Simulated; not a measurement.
# Ge2Mo: what a guessed cell relaxes into, part 2 of 4

The task: take a trial cell of Ge2Mo to zero force and stress.

DFT PBE, scalar-relativistic, plane waves, PAW. Earlier steps stand in the parts before.

## Step 3: Coarse relaxation

Contents of input.yaml:

```yaml
crystal:
  lattice:
    - [5.2434204, 0.0, 0.0]
    - [0.0, 5.2434204, 0.0]
    - [0.0, 0.0, 4.6081331]
  atoms:
    - { symbol: Ge, position: [0.5, 0.5, 0.69751565] }
    - { symbol: Ge, position: [0.0, 0.0, 0.69751565] }
    - { symbol: Ge, position: [0.0, 0.0, 0.30248435] }
    - { symbol: Ge, position: [0.5, 0.5, 0.30248435] }
    - { symbol: Mo, position: [0.5, 0.0, 0.89835226] }
    - { symbol: Mo, position: [0.0, 0.5, 0.10164774] }
basis:
  ecutwfc: 420
kpoints:
  mp_grid: { grid: [4, 4, 4] }
hamiltonian:
  xc: pbe
scf:
  occupations: { method: gaussian, width: 0.1 }
  lower_state_search: "off"
output:
  forces: true
  stress: true
  eigenvalues: true
relax:
  adjacent_minimum: "off"
  f_tol: 0.04
  max_steps: 70
  cell: { stress_tol: 0.4 }
```

Command:

```console
$ dft run input.yaml --threads 1 --pin off --max-ram 2560MiB --backend cpu --events-out ev --progress --plain --runs-dir out
```

What it wrote:

```text
Warning: RAYON_NUM_THREADS=1 ignored (pool sized by the plan → 1); use --threads N
Engine: dft, x86_64-unknown-linux-gnu
Pseudopotentials: kind: paw
Pseudopotential: Ge, paw, valence charge 14, recommended cutoff 420 eV (normal), Ge.paw
Pseudopotential: Mo, paw, valence charge 14, recommended cutoff 420 eV (normal), Mo.paw
Functional definition: PBE
  parameter kappa = 0.804
  parameter beta = 0.06672455060314922
  exchange = pbe_x(kappa = kappa, mu = beta*pi^2/3)
  correlation = pbe_c(beta = beta)
Crystal: 6 atoms, lattice volume = 126.694 Å³
Basis set: ecut = 420 eV, 2503 PW (Γ), exchange–correlation on 72×72×64 points (8 copies of the dense FFT grid, shifted against one another)
Bands: 51, of which v1, the nominal top of the filled ones, is band 42 counted from 1 (41 counted from 0)
Symmetry: 16 space group operations
Space group: P4/nmm (ITA 129), of the structure as read, at distance tolerance 5.0e-5 Å
k-points: 18 of 64
Non-local potential: Ge, projectors of the file, l = 0: 2, l = 1: 2, l = 2: 3, l = 3: 1
Non-local potential: Mo, projectors of the file, l = 0: 3, l = 1: 2, l = 2: 2, l = 3: 1
PAW form: soft (Blöchl's): semilocal exchange-correlation on the pseudo side does not see the compensation charge
PAW one-centre angular grid: Ge, 590 points (default); XC on 64 Gauss nodes
PAW one-centre angular grid: Mo, 590 points (default); XC on 64 Gauss nodes
Initial density: superposition of atomic densities (neutral atoms: chi_scale 0, normalization atom), corrected by the library's trained network
Initial wavefunctions: pseudopotential atomic-orbital guess
Functional: x = pbe(κ = 0.804, μ = 0.2195149727645171), c = pbe(β = 0.06672455060314922)
SCF iter   1: F=—  HF=-27080.044539 eV  |F-HF|=—  |Δ(HF+E_count)|=         —  Δρ=5.04e-3  dr2=2.58e-2  ethr=1.77e-3  ⟨swp⟩=6.1  Hψ=3233  notcnv=0
preconditioner: auto → Kerker (q_TF=auto, 2.548 Å⁻¹)  [metal: Δε(μ)=0.027 eV  Ē_g=18.164 eV  σ=0.100 eV  W_gap=0.15  n_scr=30 (ndim 8)  ℏωp=27.2 eV  f_vac=0.000  D(μ)=4.30/eV (n_scr^D=30)]
SCF iter   2: F=—  HF=-27080.044734 eV  |F-HF|=—  |Δ(HF+E_count)|=   1.96e-4  Δρ=2.85e-3  dr2=8.22e-3  ethr=3.07e-5  ⟨swp⟩=1.1  Hψ=1063  notcnv=0
SCF iter   3: F=—  HF=-27080.045272 eV  |F-HF|=—  |Δ(HF+E_count)|=   5.38e-4  Δρ=5.23e-4  dr2=2.19e-4  ethr=9.79e-6  ⟨swp⟩=2.7  Hψ=1461  notcnv=0
SCF iter   4: F=—  HF=-27080.045250 eV  |F-HF|=—  |Δ(HF+E_count)|=   2.23e-5  Δρ=2.19e-4  dr2=5.73e-5  ethr=2.61e-7  ⟨swp⟩=2.0  Hψ=1473  notcnv=0
SCF iter   5: F=—  HF=-27080.045401 eV  |F-HF|=—  |Δ(HF+E_count)|=   1.51e-4  Δρ=8.85e-5  dr2=1.08e-5  ethr=6.82e-8  ⟨swp⟩=2.0  Hψ=1420  notcnv=0
SCF iter   6: F=—  HF=-27080.045404 eV  |F-HF|=—  |Δ(HF+E_count)|=   3.36e-6  Δρ=2.13e-5  dr2=6.78e-7  ethr=1.28e-8  ⟨swp⟩=2.4  Hψ=1311  notcnv=0
SCF iter   7: F=-27080.045405 eV  HF=-27080.045405 eV  |F-HF|=7.71e-10  |Δ(HF+E_count)|=   2.56e-7  Δρ=3.78e-6  dr2=2.88e-8  ethr=1.19e-10  ⟨swp⟩=8.2  Hψ=3752  notcnv=0
SCF 1 converged in 7 iterations: F = -27080.045405 eV  dr2 = 2.88e-8
relax step   1: F+E_penalty+E_count = -27080.04540464 eV  Δ(F+E_penalty+E_count) = +0.000e0 eV  max|allowed force component| = 1.745e1 eV/Å  Δτ_max = 0.0000 Å  P = +8.701 GPa  Ω = 126.694 Å³  (7 SCF iters, dr2 threshold 1.00e-7 eV, accepted)
Crystal: 6 atoms, lattice volume = 117.411 Å³
Basis set: ecut = 420 eV, 2339 PW (Γ), exchange–correlation on 72×72×64 points (8 copies of the dense FFT grid, shifted against one another)
Initial density: handed on by an earlier stage of this run
Initial wavefunctions: those handed on with the density
iter 1 solved again at ethr=8.88e-4 eV; its pass at ethr=3.10e-3 eV (dr2=7.46e-1 eV) is discarded
SCF iter   1: F=—  HF=-27088.478277 eV  |F-HF|=—  |Δ(HF+E_count)|=         —  Δρ=2.04e-2  dr2=7.49e-1  ethr=8.88e-4  ⟨swp⟩=1.0  Hψ=4886  notcnv=0
preconditioner: auto → Kerker (q_TF=auto, 2.580 Å⁻¹)  [metal: Δε(μ)=0.019 eV  Ē_g=18.347 eV  σ=0.100 eV  W_gap=0.11  n_scr=30 (ndim 8)  ℏωp=28.3 eV  f_vac=0.000  D(μ)=5.96/eV (n_scr^D=56)]
SCF iter   2: F=—  HF=-27088.376074 eV  |F-HF|=—  |Δ(HF+E_count)|=   1.02e-1  Δρ=1.15e-2  dr2=2.94e-1  ethr=8.88e-4  ⟨swp⟩=2.0  Hψ=1021  notcnv=0
SCF iter   3: F=—  HF=-27088.309013 eV  |F-HF|=—  |Δ(HF+E_count)|=   6.71e-2  Δρ=1.97e-3  dr2=1.18e-2  ethr=3.50e-4  ⟨swp⟩=2.2  Hψ=1305  notcnv=0  defer=4
SCF iter   4: F=—  HF=-27088.307152 eV  |F-HF|=—  |Δ(HF+E_count)|=   1.86e-3  Δρ=6.49e-4  dr2=6.40e-4  ethr=1.41e-5  ⟨swp⟩=2.2  Hψ=1575  notcnv=0  defer=5
SCF iter   5: F=—  HF=-27088.306825 eV  |F-HF|=—  |Δ(HF+E_count)|=   3.27e-4  Δρ=3.50e-4  dr2=1.76e-4  ethr=7.61e-7  ⟨swp⟩=2.0  Hψ=1499  notcnv=0  defer=5
SCF iter   6: F=—  HF=-27088.306753 eV  |F-HF|=—  |Δ(HF+E_count)|=   7.16e-5  Δρ=1.33e-4  dr2=4.07e-5  ethr=2.09e-7  ⟨swp⟩=2.0  Hψ=1343  notcnv=0  defer=5
SCF iter   7: F=—  HF=-27088.306754 eV  |F-HF|=—  |Δ(HF+E_count)|=   5.72e-7  Δρ=3.61e-5  dr2=2.89e-6  ethr=4.85e-8  ⟨swp⟩=2.0  Hψ=1125  notcnv=0  defer=5
SCF iter   8: F=-27088.306754 eV  HF=-27088.306754 eV  |F-HF|=4.21e-9  |Δ(HF+E_count)|=   3.35e-7  Δρ=1.07e-5  dr2=2.14e-7  ethr=7.14e-10  ⟨swp⟩=6.6  Hψ=3375  notcnv=0
SCF 2 converged in 8 iterations: F = -27088.306754 eV  dr2 = 2.14e-7
relax step   2: F+E_penalty+E_count = -27088.30675412 eV  Δ(F+E_penalty+E_count) = -8.261e0 eV  max|allowed force component| = 2.173e0 eV/Å  Δτ_max = 0.1621 Å  P = -2.858 GPa  Ω = 117.411 Å³  energy of the carried Pulay correction = +2.069e-3 eV  (8 SCF iters, dr2 threshold 6.00e-7 eV, accepted)
Crystal: 6 atoms, lattice volume = 108.666 Å³
Basis set: ecut = 420 eV, 2113 PW (Γ), exchange–correlation on 72×72×64 points (8 copies of the dense FFT grid, shifted against one another)
iter 1 solved again at ethr=2.30e-4 eV; its pass at ethr=3.10e-3 eV (dr2=1.93e-1 eV) is discarded
SCF iter   1: F=—  HF=-27090.319400 eV  |F-HF|=—  |Δ(HF+E_count)|=         —  Δρ=1.09e-2  dr2=1.96e-1  ethr=2.30e-4  ⟨swp⟩=1.1  Hψ=4849  notcnv=0
preconditioner: auto → Kerker (q_TF=auto, 2.614 Å⁻¹)  [metal: Δε(μ)=0.050 eV  Ē_g=18.691 eV  σ=0.100 eV  W_gap=0.27  n_scr=28 (ndim 8)  ℏωp=29.4 eV  f_vac=0.000  D(μ)=5.41/eV (n_scr^D=56)]
SCF iter   2: F=—  HF=-27090.289466 eV  |F-HF|=—  |Δ(HF+E_count)|=   2.99e-2  Δρ=6.81e-3  dr2=8.92e-2  ethr=2.30e-4  ⟨swp⟩=1.0  Hψ=918  notcnv=0
SCF iter   3: F=—  HF=-27090.269103 eV  |F-HF|=—  |Δ(HF+E_count)|=   2.04e-2  Δρ=1.28e-3  dr2=4.06e-3  ethr=1.06e-4  ⟨swp⟩=2.1  Hψ=1348  notcnv=0
SCF iter   4: F=—  HF=-27090.268831 eV  |F-HF|=—  |Δ(HF+E_count)|=   2.72e-4  Δρ=6.15e-4  dr2=5.42e-4  ethr=4.83e-6  ⟨swp⟩=2.0  Hψ=1538  notcnv=0
SCF iter   5: F=—  HF=-27090.268463 eV  |F-HF|=—  |Δ(HF+E_count)|=   3.67e-4  Δρ=2.79e-4  dr2=1.32e-4  ethr=6.46e-7  ⟨swp⟩=2.0  Hψ=1509  notcnv=0
SCF iter   6: F=—  HF=-27090.268378 eV  |F-HF|=—  |Δ(HF+E_count)|=   8.52e-5  Δρ=7.83e-5  dr2=1.05e-5  ethr=1.57e-7  ⟨swp⟩=2.0  Hψ=1145  notcnv=0
SCF iter   7: F=—  HF=-27090.268379 eV  |F-HF|=—  |Δ(HF+E_count)|=   8.67e-7  Δρ=2.07e-5  dr2=6.06e-7  ethr=1.25e-8  ⟨swp⟩=2.0  Hψ=1170  notcnv=0
SCF iter   8: F=-27090.268379 eV  HF=-27090.268379 eV  |F-HF|=2.91e-8  |Δ(HF+E_count)|=   2.42e-7  Δρ=6.03e-6  dr2=4.11e-8  ethr=7.14e-10  ⟨swp⟩=5.5  Hψ=3201  notcnv=0
the search or the solves at the SCF's close seem to have found levels that the self-consistency loop had missed (the run counts 1). By its estimate they hold under 1e-12 electrons; where the run keeps them, the occupations were computed again with them
SCF 3 converged in 8 iterations: F = -27090.268379 eV  dr2 = 4.11e-8
relax step   3: F+E_penalty+E_count = -27090.26837937 eV  Δ(F+E_penalty+E_count) = -1.962e0 eV  max|allowed force component| = 9.015e-1 eV/Å  Δτ_max = 0.1302 Å  P = +1.635 GPa  Ω = 108.666 Å³  energy of the carried Pulay correction = +4.169e-3 eV  (8 SCF iters, dr2 threshold 6.00e-7 eV, accepted)
[... from here on, the SCF cycles and remarks between the steps are left out ...]
relax step   4: F+E_penalty+E_count = -27091.20279100 eV  Δ(F+E_penalty+E_count) = -9.344e-1 eV  max|allowed force component| = 3.412e-1 eV/Å  Δτ_max = 0.0729 Å  P = +4.835 GPa  Ω = 104.597 Å³  energy of the carried Pulay correction = +5.200e-3 eV  (8 SCF iters, dr2 threshold 6.00e-7 eV, accepted)
relax step   5: F+E_penalty+E_count = -27091.47349446 eV  Δ(F+E_penalty+E_count) = -2.707e-1 eV  max|allowed force component| = 2.419e-1 eV/Å  Δτ_max = 0.1099 Å  P = +0.972 GPa  Ω = 105.910 Å³  energy of the carried Pulay correction = +4.863e-3 eV  (7 SCF iters, dr2 threshold 6.00e-7 eV, accepted)
relax step   6: F+E_penalty+E_count = -27091.50054052 eV  Δ(F+E_penalty+E_count) = -2.705e-2 eV  max|allowed force component| = 2.392e-1 eV/Å  Δτ_max = 0.0355 Å  P = +0.084 GPa  Ω = 106.747 Å³  energy of the carried Pulay correction = +4.650e-3 eV  (6 SCF iters, dr2 threshold 6.00e-7 eV, accepted)
relax step   7: F+E_penalty+E_count = -27091.33274512 eV  Δ(F+E_penalty+E_count) = +1.678e-1 eV  max|allowed force component| = 9.332e-1 eV/Å  Δτ_max = 0.1953 Å  P = +0.619 GPa  Ω = 108.744 Å³  energy of the carried Pulay correction = +4.149e-3 eV  (7 SCF iters, dr2 threshold 6.00e-7 eV, rejected (line search))
relax step   8: F+E_penalty+E_count = -27091.48990083 eV  Δ(F+E_penalty+E_count) = +1.064e-2 eV  max|allowed force component| = 3.261e-1 eV/Å  Δτ_max = 0.0976 Å  P = -0.051 GPa  Ω = 107.962 Å³  energy of the carried Pulay correction = +4.344e-3 eV  (9 SCF iters, rejected (line search))
relax step   9: F+E_penalty+E_count = -27091.51827959 eV  Δ(F+E_penalty+E_count) = -1.774e-2 eV  max|allowed force component| = 3.267e-2 eV/Å  Δτ_max = 0.0380 Å  P = +0.808 GPa  Ω = 106.657 Å³  energy of the carried Pulay correction = +4.673e-3 eV  (8 SCF iters, accepted)
relax step  10: F+E_penalty+E_count = -27091.51834254 eV  Δ(F+E_penalty+E_count) = -6.295e-5 eV  max|allowed force component| = 6.353e-2 eV/Å  Δτ_max = 0.0067 Å  P = -0.308 GPa  Ω = 107.570 Å³  energy of the carried Pulay correction = +4.443e-3 eV  (5 SCF iters, dr2 threshold 6.00e-7 eV, accepted)
relax step  11: F+E_penalty+E_count = -27091.51738186 eV  Δ(F+E_penalty+E_count) = +9.607e-4 eV  max|allowed force component| = 1.263e-1 eV/Å  Δτ_max = 0.0242 Å  P = -0.025 GPa  Ω = 107.198 Å³  energy of the carried Pulay correction = +4.536e-3 eV  (6 SCF iters, dr2 threshold 6.00e-7 eV, rejected (line search))
relax step  12: F+E_penalty+E_count = -27091.51986970 eV  Δ(F+E_penalty+E_count) = -1.527e-3 eV  max|allowed force component| = 1.842e-3 eV/Å  Δτ_max = 0.0076 Å  P = +0.006 GPa  Ω = 107.265 Å³  energy of the carried Pulay correction = +4.520e-3 eV  (7 SCF iters, accepted)
relax step  13: F+E_penalty+E_count = -27091.54689544 eV  Δ(F+E_penalty+E_count) = -2.703e-2 eV  max|allowed force component| = 7.562e-3 eV/Å  Δτ_max = 0.0000 Å  P = +0.470 GPa  Ω = 107.265 Å³  stress off target by 1.32e0 GPa  SCF on the basis re-selected at this cell (its energy is not comparable with the rows above)  (7 SCF iters)
relax step  14: F+E_penalty+E_count = -27091.55064377 eV  Δ(F+E_penalty+E_count) = -3.748e-3 eV  max|allowed force component| = 1.806e-2 eV/Å  Δτ_max = 0.0054 Å  P = +0.074 GPa  Ω = 107.584 Å³  energy of the carried Pulay correction = -7.281e-5 eV  (4 SCF iters, dr2 threshold 6.00e-7 eV, accepted)
iter 1 solved again at ethr=7.49e-8 eV; its pass at ethr=3.10e-3 eV (dr2=6.29e-5 eV) is discarded
SCF iter   1: F=—  HF=-27091.549640 eV  |F-HF|=—  |Δ(HF+E_count)|=         —  Δρ=3.09e-4  dr2=2.70e-6  ethr=7.49e-8  ⟨swp⟩=4.2  Hψ=5621  notcnv=0
preconditioner: auto → LDOS  [metal: Δε(μ)=0.102 eV  Ē_g=18.800 eV  σ=0.100 eV  W_gap=0.46  n_scr=28 (ndim 8)  ℏωp=29.5 eV  f_vac=0.012  D(μ)=4.64/eV (n_scr^D=36)  β→1.0]
SCF iter   2: F=—  HF=-27091.550691 eV  |F-HF|=—  |Δ(HF+E_count)|=   1.05e-3  Δρ=1.31e-5  dr2=1.30e-7  ethr=3.22e-9  ⟨swp⟩=2.8  Hψ=1696  notcnv=0
SCF iter   3: F=—  HF=-27091.550691 eV  |F-HF|=—  |Δ(HF+E_count)|=   1.87e-8  Δρ=7.94e-6  dr2=5.01e-8  ethr=1.55e-10  ⟨swp⟩=2.0  Hψ=1675  notcnv=0
SCF iter   4: F=—  HF=-27091.550691 eV  |F-HF|=—  |Δ(HF+E_count)|=   3.73e-8  Δρ=3.53e-6  dr2=9.68e-9  ethr=5.96e-11  ⟨swp⟩=2.0  Hψ=1468  notcnv=0
SCF iter   5: F=-27091.550691 eV  HF=-27091.550691 eV  |F-HF|=2.69e-10  |Δ(HF+E_count)|=   3.44e-9  Δρ=7.96e-7  dr2=7.56e-10  ethr=4.57e-12  ⟨swp⟩=4.7  Hψ=3394  notcnv=0
SCF 15 converged in 5 iterations: F = -27091.550691 eV  dr2 = 7.56e-10
relax step  15: F+E_penalty+E_count = -27091.55069077 eV  Δ(F+E_penalty+E_count) = -4.700e-5 eV  max|allowed force component| = 1.818e-2 eV/Å  Δτ_max = 0.0000 Å  P = +0.074 GPa  Ω = 107.584 Å³  stress off target by 1.67e-1 GPa  SCF on the basis re-selected at this cell (its energy is not comparable with the rows above)  (5 SCF iters)
basis re-selected at this cell: Δ(F+E_penalty+E_count) = -4.700e-5 eV, ΔP = -0.000 GPa vs the last step (what re-selecting the basis moved, of the pressure what is left beyond the Pulay correction that the steps carried, after the strain that the cell walked since its last selection, with what the two solves' SCF thresholds leave and, on support functions, any second-order correction that the steps lacked; it is no measure of the basis error at this ecutwfc). This SCF's stress stands 1.67e-1 GPa from its target on what of the cell is left free (relax.cell.stress_tol is 4.00e-1 GPa) and its largest allowed force component is 1.82e-2 eV/Å (relax.f_tol is 4.00e-2 eV/Å): within both
SCF converged after 5 iterations
Free energy (F): -27091.550691 eV
Harris-Foulkes:  -27091.550691 eV  (|F-HF|=2.69e-10)
Internal energy: -27091.527499 eV  (E = F + TS)
E sigma→0 (E₀):  -27091.539095 eV
Entropy (-TS):   -0.023192 eV (-3.865 meV/atom)
Fermi energy:    13.292314 eV
--- Per-component energies (eV) ---
  E_band       = -617.720223
  E_kinetic    = 1330.892395
  E_local      = -10927.587928  (includes V_loc(G=0)·N_el)
  E_nonlocal   = 1960.343770
  E_hartree    = 4636.906925
  E_xc         = -670.315010
  E_vxc        = -718.003297  (∫ρ·V_xc dr)
  E_paw        = -14481.212592  (= ΣΔE_a)
  E_vpaw       = -1537.181299  (= ΣTr[D̂ρ^β])
  E_aug_tail   = 0.001256  (compensation charges beyond the density's cutoff)
  E_ewald      = -8940.556316
  E_smearing   = -0.023192  (= −TS)
  E_closure    = -0.000000  (closes the sum)
  Σ components = -27091.550691   (vs F -27091.550691, Δ=0.00e0)
--- Forces (eV/Å), atoms counted from 1 ---
  atom   1  Ge     0.00000000     0.00000000     0.00894017
  atom   2  Ge     0.00000000     0.00000000     0.00894017
  atom   3  Ge     0.00000000     0.00000000    -0.00894017
  atom   4  Ge     0.00000000     0.00000000    -0.00894017
  atom   5  Mo     0.00000000     0.00000000     0.01818060
  atom   6  Mo     0.00000000     0.00000000    -0.01818060
  max |Σ_I F_I| component: 3.47e-18 eV/Å
--- Stress (GPa, compression-positive) ---
        0.027384       0.000000       0.000000
        0.000000       0.027384       0.000000
        0.000000       0.000000       0.167207
  P = ⅓ Tr σ = 0.0740 GPa (0.740 kbar)
--- Band table (eV; the first three rows and the last of 18) ---
  k-point 0: bands = ["-47.1249", "-47.0835", "-21.3584", "-21.3584", "-21.3069", "-21.2509", "-21.1232", "-21.1232", "-11.0135", "-10.9852", "-10.9168", "-10.9168", "-10.9165", "-10.9090", "-10.9025", "-10.9025", "-10.9001", "-10.8725", "-10.8695", "-10.8484", "-10.8200", "-10.8200", "-10.8174", "-10.8093", "-10.8069", "-10.8069", "-10.7553", "-10.7186", "1.5052", "4.7142", "5.7148", "7.5110", "9.6899", "9.7861", "9.7861", "9.7944", "10.4444", "10.4444", "10.9335", "12.8913", "12.9025", "12.9025", "13.8066", "14.8946", "16.0270", "16.1907", "16.1907", "18.3047", "18.8581", "18.8581", "19.3462"]
  k-point 1: bands = ["-47.1249", "-47.0835", "-21.3584", "-21.3584", "-21.3071", "-21.2510", "-21.1232", "-21.1232", "-10.9910", "-10.9622", "-10.9146", "-10.9146", "-10.9146", "-10.9057", "-10.9021", "-10.8985", "-10.8985", "-10.8758", "-10.8692", "-10.8486", "-10.8218", "-10.8218", "-10.8168", "-10.8112", "-10.8112", "-10.8099", "-10.7778", "-10.7417", "1.8318", "4.3186", "4.9678", "7.6863", "9.2210", "9.3150", "9.3150", "10.9406", "11.1879", "11.1879", "12.3516", "12.7885", "12.7885", "12.8624", "13.9053", "14.9242", "16.0188", "16.7056", "16.7056", "17.1659", "17.1659", "17.5882", "18.6257"]
  k-point 2: bands = ["-47.1249", "-47.0835", "-21.3584", "-21.3584", "-21.3073", "-21.2511", "-21.1232", "-21.1232", "-10.9625", "-10.9328", "-10.9123", "-10.9123", "-10.9115", "-10.9051", "-10.8987", "-10.8942", "-10.8942", "-10.8830", "-10.8695", "-10.8483", "-10.8234", "-10.8234", "-10.8163", "-10.8163", "-10.8160", "-10.8106", "-10.8061", "-10.7712", "2.7411", "2.8509", "5.4160", "6.6295", "9.0708", "9.0708", "10.9072", "10.9478", "11.7741", "11.7741", "12.3068", "12.6886", "12.6886", "14.1885", "14.2877", "15.4258", "16.0103", "16.2366", "16.2366", "16.4874", "16.8294", "17.5187", "17.5187"]
  k-point 17: bands = ["-47.1039", "-47.1039", "-21.3977", "-21.3977", "-21.2755", "-21.2755", "-21.0980", "-21.0980", "-10.9532", "-10.9532", "-10.9102", "-10.9102", "-10.8904", "-10.8904", "-10.8896", "-10.8896", "-10.8651", "-10.8651", "-10.8636", "-10.8636", "-10.8504", "-10.8504", "-10.8422", "-10.8422", "-10.8254", "-10.8254", "-10.7805", "-10.7805", "4.2127", "4.2127", "5.5298", "5.5298", "8.4658", "8.4658", "9.5426", "9.5426", "11.5823", "11.5823", "12.2033", "12.2033", "12.4063", "12.4063", "13.5841", "13.5841", "16.2590", "16.2590", "16.5159", "16.5159", "18.4250", "18.4250", "19.2293"]
--- Relaxed structure (13 steps of the walk, 10 accepted, 2 SCFs on fresh bases) ---
  F+E_penalty+E_count = -27091.55069077 eV   max|allowed force component| = 1.818e-2 eV/Å   (the final SCF, on the basis selected at the relaxed cell)
  cell:  # Å, volume = 107.5836 Å³
    - [4.437692499690313, -2.010652603503634e-34, 0.0]
    - [-2.010652603503634e-34, 4.437692499690313, 0.0]
    - [0.0, 0.0, 5.463005701949257]
  atoms:
    - { symbol: Ge, position: [0.5, 0.5, 0.7291543452418555] }
    - { symbol: Ge, position: [1.508912129939942e-35, -4.184780075110775e-37, 0.7291543452418555] }
    - { symbol: Ge, position: [9.349994339247501e-36, -7.054343555186737e-37, 0.2708456547581447] }
    - { symbol: Ge, position: [0.5, 0.5, 0.2708456547581447] }
    - { symbol: Mo, position: [0.5, -4.1847800751108045e-37, 0.9696694275478778] }
    - { symbol: Mo, position: [-1.719346785145513e-35, 0.5, 0.030330572452122142] }
```

Run time: 2 min. Hardware: 1 thread of AMD EPYC 7R43 (Zen 3), shared host; peak memory 0.48 GiB.

Relaxation path:

```
step  E - E(step 1) (eV/cell)  largest force component (eV/Å)  pressure (GPa)  volume (Å³)
   1                   0.0000                         17.4484            8.70       126.69
   2                  -8.2613                          2.1727           -2.86       117.41
   3                 -10.2230                          0.9015            1.63       108.67
   4                 -11.1574                          0.3412            4.84       104.60
   5                 -11.4281                          0.2419            0.97       105.91
   6                 -11.4551                          0.2392            0.08       106.75
   7                 -11.2873                          0.9332            0.62       108.74
   8                 -11.4445                          0.3261           -0.05       107.96
   9                 -11.4729                          0.0327            0.81       106.66
  10                 -11.4729                          0.0635           -0.31       107.57
  11                 -11.4720                          0.1263           -0.02       107.20
  12                 -11.4745                          0.0018            0.01       107.26
  13                 -11.5015                          0.0076            0.47       107.26
  14                 -11.5052                          0.0181            0.07       107.58
  15                 -11.5053                          0.0182            0.07       107.58
```

Step 1 is the start. Steps 13, 15 each repeat the geometry before them on a plane-wave basis chosen anew, so the energy can jump there without any move. Steps 7, 8, 11 were tried and not accepted.

|  | before | after | change |
| --- | --- | --- | --- |
| a (Å) | 5.243 | 4.438 | -15.4 % |
| b (Å) | 5.243 | 4.438 | -15.4 % |
| c (Å) | 4.608 | 5.463 | +18.6 % |
| volume (Å³/atom) | 21.12 | 17.93 | -15.1 % |
| shortest distance (Å) | 1.820 | 2.504 | +37.5 % |
| space group (0.01 Å) | P4/nmm | P4/nmm | same |

The run keeps the 16 symmetry operations of the start, so it could not have lowered the symmetry.

[end of part 2 of 4]
